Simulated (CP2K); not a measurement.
# CH5BCl2S (SMILES C[B-]([SH2+])(Cl)Cl) at GFN2-xTB, part 2 of 2

CP2K 2026.2. The steps go on from the part before.

### 3 The distorted shape

run.inp reads:

```
&GLOBAL
 PROJECT_NAME run
 RUN_TYPE ENERGY
 PRINT_LEVEL MEDIUM
&END GLOBAL

&FORCE_EVAL
 METHOD QUICKSTEP
 &DFT
  CHARGE 0
  MULTIPLICITY 1
  &QS
   METHOD XTB
   EPS_DEFAULT 1.0E-10
   &XTB
    GFN_TYPE TBLITE
    &TBLITE
     METHOD GFN2
    &END TBLITE
    CHECK_ATOMIC_CHARGES F
   &END XTB
  &END QS
  &POISSON
   PERIODIC NONE
   POISSON_SOLVER ANALYTIC
  &END POISSON
  &SCF
   SCF_GUESS ATOMIC
   EPS_SCF 1.0E-07
   MAX_SCF 150
   ADDED_MOS 2
   &DIAGONALIZATION
    ALGORITHM STANDARD
   &END DIAGONALIZATION
   &MIXING
    METHOD DIRECT_P_MIXING
    ALPHA 0.4
   &END MIXING
   &SMEAR ON
    METHOD FERMI_DIRAC
    ELECTRONIC_TEMPERATURE [K] 300
   &END SMEAR
  &END SCF
  &PRINT
   &MOMENTS
    PERIODIC F
    REFERENCE COM
    MAX_MOMENT 1
   &END MOMENTS
   &MO ON
    ENERGIES T
    OCCUPATION_NUMBERS T
    NDIGITS 6
    &EACH
     QS_SCF 0
    &END EACH
    ADD_LAST NUMERIC
   &END MO
   &HIRSHFELD OFF
   &END HIRSHFELD
  &END PRINT
 &END DFT
 &SUBSYS
  &CELL
   ABC [angstrom] 20.8 19.5 19.8
   PERIODIC NONE
  &END CELL
  &COORD
   C      8.934348     9.048236    10.453086
   B     10.131684     9.633140     9.670320
   S     11.697334     9.232212    10.555116
   Cl    10.309742     8.928314     7.976448
   Cl    10.028940    11.503472     9.502482
   H      8.945864     7.996528    10.536479
   H      8.846578     9.559292    11.450182
   H      7.999322     9.334192     9.859100
   H     11.647406     9.833572    11.823552
   H     12.800678     9.761854     9.907460
  &END COORD
 &END SUBSYS
&END FORCE_EVAL
```

Started as:

```
$ OMP_NUM_THREADS=1 cp2k.psmp -i run.inp > run.out 2>&1
```

What it wrote:

```text
CP2K| version string:                                       CP2K version 2026.2
 CP2K| Input file name                                                   run.inp

 GLOBAL| Basis set file name                                           BASIS_SET
 GLOBAL| Potential file name                                           POTENTIAL
 GLOBAL| Coordinate file name                                      __STD_INPUT__
 GLOBAL| Method name                                                        CP2K
 GLOBAL| Project name                                                        run
 GLOBAL| Run type                                                         ENERGY
 GLOBAL| FFT library                                                       FFTW3
 GLOBAL| Diagonalization library                                       ScaLAPACK
 GLOBAL| Global print level                                               MEDIUM
 GLOBAL| Total number of message passing processes                             1
 GLOBAL| Number of threads for this process                                    1
 GLOBAL| CPU model name                                                  UNKNOWN

 CELL| Volume [angstrom^3]:                                          8030.880000
 CELL| Vector a [angstrom]:      20.800     0.000     0.000   |a| =    20.800000
 CELL| Vector b [angstrom]:       0.000    19.500     0.000   |b| =    19.500000
 CELL| Vector c [angstrom]:       0.000     0.000    19.800   |c| =    19.800000
 CELL| Angle (b,c), alpha [degree]:                                    90.000000
 CELL| Angle (a,c), beta  [degree]:                                    90.000000
 CELL| Angle (a,b), gamma [degree]:                                    90.000000
 CELL| Numerically orthorhombic:                                             YES
 CELL| Periodicity                                                          NONE

 GENERATE|  Preliminary Number of Bonds generated:                             0
 GENERATE|  Achieved consistency in connectivity generation.

                  #####   #####        #     #   #     #       #
                 #     # #     #      #    ##### #     #   # #####  ####
                 #     # #           #       #   ###   #       #   #    #
                 #     #  #####     #        #   #  #  #   #   #   ######
                 #   # #       #   #         #   #   # #   #   #   #
                 #    #  #     #  #          #   #  #  # # #   #    #   #
                  #### #  #####  #           #   ###   ##  #   #     ###

                                   GFN2-xTB
                                 Version 0.0

 xTB| Parameter file                                             xTB1_parameters
 xTB| Basis expansion STO-NG                                                   6
 xTB| Basis expansion STO-NG for Hydrogen                                      4
 xTB| Repulsive pair potential accuracy                               0.1000E-09
 xTB| Repulsive enhancement factor                                      0.000000
 xTB| Halogen interaction potential                                            T
 xTB| Halogen interaction potential cutoff radius                         20.000
 xTB| Nonbonded interactions                                                   F
 xTB| vdW potential type:                                              DFTD3(BJ)
 xTB| D3 Dispersion: Parameter                                         dftd3.dat
 xTB| Huckel constants ks kp kd                        1.850     2.250     2.000
 xTB| Huckel constants ksp k2sh                                  2.080     2.850
 xTB| Mataga-Nishimoto exponent                                            2.000
 xTB| Repulsion potential exponent                                         1.500
 xTB| Coordination number scaling kcn(s) kcn(p) kc     0.006    -0.003    -0.005
 xTB| Electronegativity scaling                                           -0.007
 xTB| Halogen potential scaling kxr kx2                          1.300     0.440
 xTB| SCC mixer:                                                       AUTO
 xTB| tblite accuracy:                                                 1.000E+00
 xTB| tblite SCC mixer damping:                                            0.400
 xTB| tblite SCC mixer iterations:                                           250
 xTB| tblite SCC mixer memory:                                               250
 xTB| tblite SCC mixer solver:                                         GVD
 xTB| tblite SCC mixer omega0:                                         1.000E-02
 xTB| tblite SCC mixer min weight:                                     1.000E+00
 xTB| tblite SCC mixer max weight:                                     1.000E+05
 xTB| tblite SCC mixer weight factor:                                  1.000E-02

 ATOMIC KIND INFORMATION

  1. Atomic kind: C                                     Number of atoms:       1

     Orbital Basis Set                                                 C _STO-4G

       Number of orbital shell sets:                                           2
       Number of orbital shells:                                               2
       Number of primitive Cartesian functions:                                8
       Number of Cartesian basis functions:                                    4
       Number of spherical basis functions:                                    4
       Norm type:                                                              3

     AE Potential information for                                         Carbon
       Gaussian exponent of the core charge distribution:               3.373250
       Electronic configuration (s p d ...):                       2   2   0   0

[... 117 lines left out ...]
 POISSON| Solver                                                        ANALYTIC
 POISSON| Periodicity                                                       NONE

 Extrapolation method: initial_guess

 Number of electrons:                                                         32
 Number of occupied orbitals:                                                 16
 Number of molecular orbitals:                                                40

 Number of orbital functions:                                                 40
 Number of independent orbital functions:                                     40

 SCF WAVEFUNCTION OPTIMIZATION

  Step     Update method      Time    Convergence         Total energy    Change
  ------------------------------------------------------------------------------
     1 TBLite/Diag 0.40E+00    0.0     1.26940773       -16.6678172144 -1.67E+01
     2 TBLite/Diag 0.40E+00    0.0     1.34775448       -17.7096422411 -1.04E+00
     3 TBLite/Diag 0.40E+00    0.0     0.31716223       -18.2707002401 -5.61E-01
     4 TBLite/Diag 0.40E+00    0.0     0.05768762       -18.2873063916 -1.66E-02
     5 TBLite/Diag 0.40E+00    0.0     0.00628519       -18.2875100143 -2.04E-04
     6 TBLite/Diag 0.40E+00    0.0     0.00826210       -18.2879010349 -3.91E-04
     7 TBLite/Diag 0.40E+00    0.0     0.00603238       -18.2879516522 -5.06E-05
     8 TBLite/Diag 0.40E+00    0.0     0.00331317       -18.2879847918 -3.31E-05
     9 TBLite/Diag 0.40E+00    0.0     0.00097225       -18.2879847222  6.96E-08
    10 TBLite/Diag 0.40E+00    0.0     0.00051617       -18.2879858919 -1.17E-06
    11 TBLite/Diag 0.40E+00    0.0     0.00020152       -18.2879859035 -1.16E-08
    12 TBLite/Diag 0.40E+00    0.0     0.00021000       -18.2879859382 -3.47E-08
    13 TBLite/Diag 0.40E+00    0.0     0.00010607       -18.2879859575 -1.93E-08
    14 TBLite/Diag 0.40E+00    0.0     0.00002239       -18.2879859594 -1.89E-09
    15 TBLite/Diag 0.40E+00    0.0     0.00001196       -18.2879859596 -2.23E-10
    16 TBLite/Diag 0.40E+00    0.0     0.00000702       -18.2879859596 -5.48E-11
    17 TBLite/Diag 0.40E+00    0.0     0.00000350       -18.2879859597 -2.07E-11
    18 TBLite/Diag 0.40E+00    0.0     0.00000184       -18.2879859597 -4.87E-12
    19 TBLite/Diag 0.40E+00    0.0     0.00000110       -18.2879859597 -7.32E-13
    20 TBLite/Diag 0.40E+00    0.0     0.00000063       -18.2879859597 -7.32E-13
    21 TBLite/Diag 0.40E+00    0.0     0.00000014       -18.2879859597 -7.11E-14
    22 TBLite/Diag 0.40E+00    0.0     0.00000009       -18.2879859597 -1.07E-14

  *** SCF run converged in    22 steps ***

  Core Hamiltonian energy:                                    -18.43403155941991
  Repulsive potential energy:                                   0.08405699379393
  Electrostatic energy:                                         0.06989463263140
  Self-consistent dispersion energy:                           -0.00791598145917
  Non-self consistent dispersion energy:                        0.00000995478620
  Correction for halogen bonding:                               0.00000000000000
  Electronic entropic energy:                                  -0.00000000000000
  Fermi energy:                                                -0.28245671160511

  Total energy:                                               -18.28798595966756
  Total energy (extrapolated to T->0):                        -18.28798595966756

 MULLIKEN POPULATION ANALYSIS

  # Atom   Element   Kind        Atomic population                    Net charge
       1     C          1                 4.196256                     -0.196256
       2     B          2                 2.595425                      0.404575
       3     S          3                 6.012418                     -0.012418
[... 6 lines of this table left out ...]
      10     H          5                 0.779607                      0.220393
 # Total charge                          32.000000                     -0.000000

 TB_DIPOLE| Dipole type                                             non-periodic
 TB_DIPOLE| Ref. Point [Bohr]      19.69598521      18.48920820      17.94256750
 TB_DIPOLE| Moment [a.u.]           1.61822747      -0.79716356       2.17223481
 TB_DIPOLE| Moment [Debye]          4.11312357      -2.02618748       5.52126965
 TB_DIPOLE| Derivative [a.u.]       0.00000000       0.00000000       0.00000000

 MO| EIGENVALUES AND OCCUPATION NUMBERS
 MO|
 MO|  Index      Eigenvalue [a.u.]        Eigenvalue [eV]             Occupation
 MO|      1              -1.033482             -28.122473               2.000000
 MO|      2              -1.031265             -28.062159               2.000000
 MO|      3              -0.791935             -21.549651               2.000000
[... 36 lines of this table left out ...]
 MO|     40               0.488691              13.297966               0.000000
 MO| Sum:                                                              32.000000
 MO| E(Fermi):           -0.282457 a.u.         -7.686038 eV
 MO| Band gap:            0.149072 a.u.          4.056448 eV

 ENERGY| Total FORCE_EVAL ( QS ) energy [hartree]            -18.287985959667555

 MEMORY| Estimated peak process memory [MiB]                                 140

 -------------------------------------------------------------------------------
 ----                             MULTIGRID INFO                            ----
 -------------------------------------------------------------------------------
 total grid count     :          1722              cutoff [a.u.]            1.00

 -------------------------------------------------------------------------------
 -                                                                             -
 -                                T I M I N G                                  -
 -                                                                             -
 -------------------------------------------------------------------------------
 SUBROUTINE                       CALLS  ASD         SELF TIME        TOTAL TIME
                                MAXIMUM       AVERAGE  MAXIMUM  AVERAGE  MAXIMUM
 CP2K                                 1  1.0    0.004    0.004    0.091    0.091
 qs_energies                          1  2.0    0.000    0.000    0.079    0.079
 scf_env_do_scf                       1  3.0    0.000    0.000    0.073    0.073
 scf_env_do_scf_inner_loop           22  4.0    0.009    0.009    0.073    0.073
 qs_scf_new_mos                      22  5.0    0.000    0.000    0.046    0.046
 calculate_dm_sparse                 23  6.0    0.000    0.000    0.023    0.023
 cp_dbcsr_plus_fm_fm_t               23  7.0    0.000    0.000    0.023    0.023
 dbcsr_multiply_generic              23  8.0    0.001    0.001    0.017    0.017
 qs_ks_update_qs_env                 22  5.0    0.000    0.000    0.013    0.013
 rebuild_ks_matrix                   22  6.0    0.000    0.000    0.012    0.012
 build_tblite_ks_matrix              22  7.0    0.011    0.011    0.012    0.012
 eigensolver                         23  6.0    0.001    0.001    0.010    0.010
 copy_dbcsr_to_fm                    45  6.4    0.001    0.001    0.010    0.010
 dbcsr_complete_redistribute         91  8.2    0.005    0.005    0.008    0.008
 make_m2s                            46  9.0    0.001    0.001    0.008    0.008
 -------------------------------------------------------------------------------

 -------------------------------------------------------------------------------
```

Run time: 0.49 s. Hardware: 1 thread of Arm Neoverse N1, shared host; peak memory 0.14 GiB.

### 4 Results

The summary covers parts 1 to 2.

At GFN2-xTB:

| quantity | value |
| --- | --- |
| first shape: total energy | -18.28534 Eh |
| first shape: dipole moment (from atomic charges alone) | 7.24 D |
| first shape: HOMO energy | -10.87 eV |
| first shape: LUMO energy | -6.90 eV |
| first shape: HOMO–LUMO gap | 3.97 eV |
| distorted shape: total energy | -18.28799 Eh |
| distorted shape: dipole moment (from atomic charges alone) | 7.18 D |
| distorted shape: HOMO energy | -10.86 eV |
| distorted shape: LUMO energy | -6.81 eV |
| distorted shape: HOMO–LUMO gap | 4.06 eV |
| energy change with the atoms displaced | -0.072 eV |

In words: With the atoms displaced the energy falls by 0.07 eV (1.7 kcal/mol). The first shape isn't relaxed at this level, so the change isn't measured from a minimum. The dipole (first shape) comes from point charges on the atoms alone, without atomic dipoles, so it is partial. The dipole (distorted shape) comes from point charges on the atoms alone, without atomic dipoles, so it is partial.
